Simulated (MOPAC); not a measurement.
# CH5ClO2Si2 (SMILES O=C([SiH3])[SiH](O)Cl) at PM6-D3H4

Aim: the vertical ionisation energy of CH5ClO2Si2 at PM6-D3H4, from 2 runs. 

The results are computed with MOPAC 23.2.5.

4 further runs of the same task are left out: 2 that didn't finish, 2 set aside as unsound or not needed.

**1. The molecule**

The species is CH5ClO2Si2 (11 atoms), meant as a singlet with charge 0. As SMILES, `O=C([SiH3])[SiH](O)Cl`. Geometry: optimised at PM6-D3H4. This is one conformer, not always the lowest.

Bond lengths: O1–C2 1.214 Å, C2–Si3 1.974 Å, C2–Si4 1.923 Å, Si4–O5 1.559 Å, Si4–Cl6 2.017 Å, Si3–H7 1.486 Å, Si3–H8 1.489 Å, Si3–H9 1.490 Å, Si4–H10 1.444 Å, O5–H11 0.903 Å. Some angles: O1–C2–Si3 123.7°, O1–C2–Si4 126.8°, Si3–C2–Si4 109.5°, C2–Si4–O5 112.5°, C2–Si4–Cl6 105.7°, O5–Si4–Cl6 112.8°, C2–Si3–H7 109.0°, C2–Si3–H8 105.7°, C2–Si3–H9 109.1°, C2–Si4–H10 108.5°.

**2. The harmonic vibrations at PM6-D3H4**

Contents of input.mop:

```
PM6-D3H4 FORCE THERMO(200,600,200) AUX(PRECISION=6) T=10M THREADS=1
PM6-D3H4 frequencies

O     -0.110185 1    -1.983715 1     0.316665 1
C      0.028605 1    -0.814163 1     0.021418 1
Si     0.638202 1    -0.196451 1    -1.751422 1
Si    -0.301586 1     0.705182 1     1.152393 1
O     -0.559980 1     0.298952 1     2.635685 1
Cl    -1.864810 1     1.673892 1     0.323364 1
H      1.583122 1    -1.195826 1    -2.314811 1
H     -0.591524 1    -0.074096 1    -2.581481 1
H      1.306357 1     1.127209 1    -1.603285 1
H      0.881497 1     1.532969 1     1.166470 1
H     -0.788350 1     0.020247 1     3.463200 1
```

On the command line:

```sh
mopac input.mop
```

input.out:

```text
MOPAC v23.2.5
PM6-D3H4 CALCULATION RESULTS
[...]
           Empirical Formula: C H5 O2 Si2 Cl  =    11 atoms
      MOLECULAR POINT GROUP   :   C1
[...]
 DIPOLE           X         Y         Z       TOTAL
 POINT-CHG.     2.590    -0.205    -1.466     2.983
 HYBRID        -1.156    -0.885     0.568     1.563
 SUM            1.434    -1.089    -0.898     2.012
          GRADIENT NORM =   0.06378
[...]
         ENERGY IS NOT MEANINGFULL. ZERO POINT ENERGY PRINTED
[...]
 FREQUENCY           -26.46         Si 3 -- H  8         +32.8% (-99.9%)      1.7%
[...]
 FREQUENCY            27.31         C  2 -- Si 3         +21.0% (975.7%)      0.2%
[...]
 FREQUENCY          2105.51         Si 3 -- H  9         +65.3% ( 81.3%)     99.6%
[...]
 FREQUENCY          2107.95         Si 3 -- H  7         +58.1% ( 76.7%)     99.0%
[...]
 FREQUENCY          2154.18         Si 4 -- H 10         +99.0% ( 99.9%)    100.0%
[...]
 FREQUENCY          2392.93         O  5 -- H 11         +99.6% ( 99.9%)    100.0%
[...]
   TEMP. (K)   PARTITION FUNCTION   H.O.F.    ENTHALPY  HEAT CAPACITY ENTROPY
                                   KCAL/MOL   CAL/MOLE    CAL/K/MOL  CAL/K/MOL
 298.00  VIB.     0.2725D+04                  4174.1146    25.6502    29.7264
         ROT.     0.4982D+06                   888.2803     2.9808    29.0506
         INT.     0.1358D+10                  5062.3949    28.6310    58.7770
         TRA.     0.1613D+28                  1480.4672     4.9680    40.7330
         TOT.                     -139.382    6542.8621    33.5990    99.5100
 200.00  VIB.     0.2506D+03                  1998.4708    18.4262    20.9694
         ROT.     0.2739D+06                   596.1613     2.9808    27.8619
[...]
           FORCE CONSTANT IN CARTESIAN COORDINATES (Millidynes/A)
    ATOM   CHEMICAL       X               Y               Z
   NUMBER   SYMBOL  FORCE CONSTANT  FORCE CONSTANT  FORCE CONSTANT
      1       O       12.674162        0.608303        0.217896
      2       C       12.339783        3.388416        1.536926
      3      Si        4.211035        4.049309        4.179829
      4      Si        4.730449        5.720510        4.195450
      5       O        2.167724        4.298284        0.801794
      6      Cl        0.689579        0.165474        1.981142
      7       H        0.792808        1.412057        0.856091
      8       H        0.307244        0.403146        2.351431
      9       H        2.022450        0.369932        0.697163
     10       H        1.263226        0.352624        1.665897
[...]
 * JOB ENDED NORMALLY *
[...]
```

Run time: 0.56 s. Hardware: 1 thread of Arm Neoverse V1, shared host.

**3. The doublet cation: the energy at PM6-D3H4**

Contents of ch5clo2si2.mop:

```
PM6-D3H4 1SCF CHARGE=1 DISP AUX(PRECISION=9) THREADS=1
CH5ClO2Si2 energy

O     -0.110185 1    -1.983715 1     0.316665 1
C      0.028605 1    -0.814163 1     0.021418 1
Si     0.638202 1    -0.196451 1    -1.751422 1
Si    -0.301586 1     0.705182 1     1.152393 1
O     -0.559980 1     0.298952 1     2.635685 1
Cl    -1.864810 1     1.673892 1     0.323364 1
H      1.583122 1    -1.195826 1    -2.314811 1
H     -0.591524 1    -0.074096 1    -2.581481 1
H      1.306357 1     1.127209 1    -1.603285 1
H      0.881497 1     1.532969 1     1.166470 1
H     -0.788350 1     0.020247 1     3.463200 1
```

On the command line:

```sh
mopac ch5clo2si2.mop
```

ch5clo2si2.out:

```text
MOPAC v23.2.5
PM6-D3H4 CALCULATION RESULTS
[...]
           Empirical Formula: C H5 O2 Si2 Cl  =    11 atoms
      MOLECULAR POINT GROUP   :   C1
[...]
     SCF FIELD WAS ACHIEVED
[...]
                              SUM =         29.67224 KCAL/MOL = FINAL HEAT OF FORMATION
          TOTAL ENERGY            =      -1168.66176 EV
          ELECTRONIC ENERGY       =      -3693.44798 EV
          CORE-CORE REPULSION     =       2524.78623 EV
          COSMO AREA              =        159.40 SQUARE ANGSTROMS
          COSMO VOLUME            =        160.28 CUBIC ANGSTROMS
          IONIZATION POTENTIAL    =         14.806832 EV
          ALPHA SOMO LUMO (EV)    =        -14.807 -6.391
          BETA  SOMO LUMO (EV)    =        -15.481 -6.702
          NO. OF ALPHA ELECTRONS  =         18
          NO. OF BETA  ELECTRONS  =         17
          MOLECULAR WEIGHT        =        140.6733         POINT GROUP:  C1
[...]
                             CARTESIAN COORDINATES
   1    O       -0.110185000    -1.983715000     0.316665000
   2    C        0.028605000    -0.814163000     0.021418000
   3   Si        0.638202000    -0.196451000    -1.751422000
   4   Si       -0.301586000     0.705182000     1.152393000
   5    O       -0.559980000     0.298952000     2.635685000
   6   Cl       -1.864810000     1.673892000     0.323364000
   7    H        1.583122000    -1.195826000    -2.314811000
   8    H       -0.591524000    -0.074096000    -2.581481000
   9    H        1.306357000     1.127209000    -1.603285000
  10    H        0.881497000     1.532969000     1.166470000
  11    H       -0.788350000     0.020247000     3.463200000
           Empirical Formula: C H5 O2 Si2 Cl  =    11 atoms
[...]
              NET ATOMIC CHARGES AND DIPOLE CONTRIBUTIONS
  ATOM NO.   TYPE          CHARGE      No. of ELECS.   s-Pop       p-Pop       d-Pop
    1          O           0.048517        5.9515     1.86939     4.08210
    2          C          -0.108597        4.1086     1.30377     2.80483
    3         Si           0.568026        3.4320     1.20673     1.75709     0.46815
    4         Si           0.637131        3.3629     1.03137     1.29354     1.03796
    5          O          -0.464084        6.4641     1.54752     4.91656
    6         Cl          -0.082287        7.0823     1.99356     5.08601     0.00271
    7          H          -0.007454        1.0075     1.00745
    8          H          -0.005229        1.0052     1.00523
    9          H          -0.007413        1.0074     1.00741
   10          H           0.040620        0.9594     0.95938
   11          H           0.380772        0.6192     0.61923
 DIPOLE           X         Y         Z       TOTAL
 POINT-CHG.     3.611    -0.711    -1.800     4.097
 HYBRID        -1.012    -2.027     1.262     2.593
 SUM            2.599    -2.738    -0.539     3.813
[...]
                    (S**2)  =    0.769085
[...]
 * JOB ENDED NORMALLY *
[...]
```

Run time: 0.04 s. Hardware: 1 thread of Arm Neoverse V1, shared host.

**4. What came out**

At PM6-D3H4:

| quantity | value |
| --- | --- |
| run 2, PM6-D3H4: heat of formation | -139.4 kcal/mol |
| run 2, PM6-D3H4: lowest harmonic wavenumber | 26i cm⁻¹ (imaginary) |
| run 2, PM6-D3H4: highest harmonic wavenumber | 2393 cm⁻¹ |
| doublet cation: total energy | -42.94753 Eh |
| doublet cation: HOMO energy (over α and β) | -14.81 eV |
| doublet cation: LUMO energy (over α and β) | -6.70 eV |
| doublet cation: dispersion energy | -4.82 kJ/mol |
| doublet cation: heat of formation | 29.7 kcal/mol |
| doublet cation: ⟨S²⟩ | 0.769 |
| vertical ionisation energy (to the doublet cation) | 7.331 eV |

The vertical ionisation energy comes to 7.33 eV (707 kJ/mol). 1 mode is imaginary (lowest 26i cm⁻¹); so small a value may be numerical noise or a very soft motion.
